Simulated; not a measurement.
# ScGa3: the cost of one run

Computed with an electronic-structure code (DFT PBE, scalar-relativistic, plane waves, PAW, unless a step's input says otherwise).

## (1) The system as given

The structure is hexagonal, space group P6/mmm (No. 191). Conventional cell: a = 4.253 Å, b = 4.253 Å, c = 4.489 Å, α = 90.00°, β = 90.00°, γ = 120.00°. Around Sc (site symmetry 6/mmm) lie 8 Ga at 2.24 to 2.46 Å. Ga (site symmetry 6/mmm) is surrounded by 2 Sc at 2.24 Å. Around Ga (site symmetry -6m2) lie 3 Sc at 2.46 Å and 3 Ga at 2.46 Å.

Structure file:

```xyz
4
Lattice="4.2532 0.0000 0.0000 -2.1266 3.6834 0.0000 0.0000 0.0000 4.4888" Properties=species:S:1:pos:R:3 pbc="T T T"
Sc    0.0000    0.0000    0.0000
Ga    0.0000    0.0000    2.2444
Ga    0.0000    2.4556    0.0000
Ga    2.1266    1.2278    0.0000
```

(A quick probe on a coarse mesh, which set the mesh and smearing, is not shown.)

## (3) Rough relaxation on the coarse mesh

Contents of input.yaml:

```yaml
crystal:
  lattice:
    - [4.2532282342, 0.0, 0.0]
    - [-2.1266141171, 3.683403699, 0.0]
    - [0.0, 0.0, 4.4888410391]
  atoms:
    - { symbol: Sc, position: [0.0, 0.0, 0.0] }
    - { symbol: Ga, position: [0.0, 0.0, 0.5] }
    - { symbol: Ga, position: [0.3333333333, 0.6666666667, 0.0] }
    - { symbol: Ga, position: [0.6666666667, 0.3333333333, 0.0] }
basis:
  ecutwfc: 420
kpoints:
  mp_grid: { grid: [6, 6, 4] }
hamiltonian:
  xc: pbe
scf:
  occupations: { method: gaussian, width: 0.1 }
  lower_state_search: "off"
output:
  forces: true
  stress: true
  eigenvalues: true
relax:
  adjacent_minimum: "off"
  f_tol: 0.04
  max_steps: 70
  cell: { stress_tol: 0.4 }
```

On the command line:

```sh
> dft run input.yaml --threads 1 --pin off --max-ram 2560MiB --backend cpu --events-out ev --progress --plain --runs-dir out
```

Q: Estimate wall time and peak memory on 1 thread of Arm Neoverse N1, shared host.

About 63 s, with a peak of 0.39 GiB.
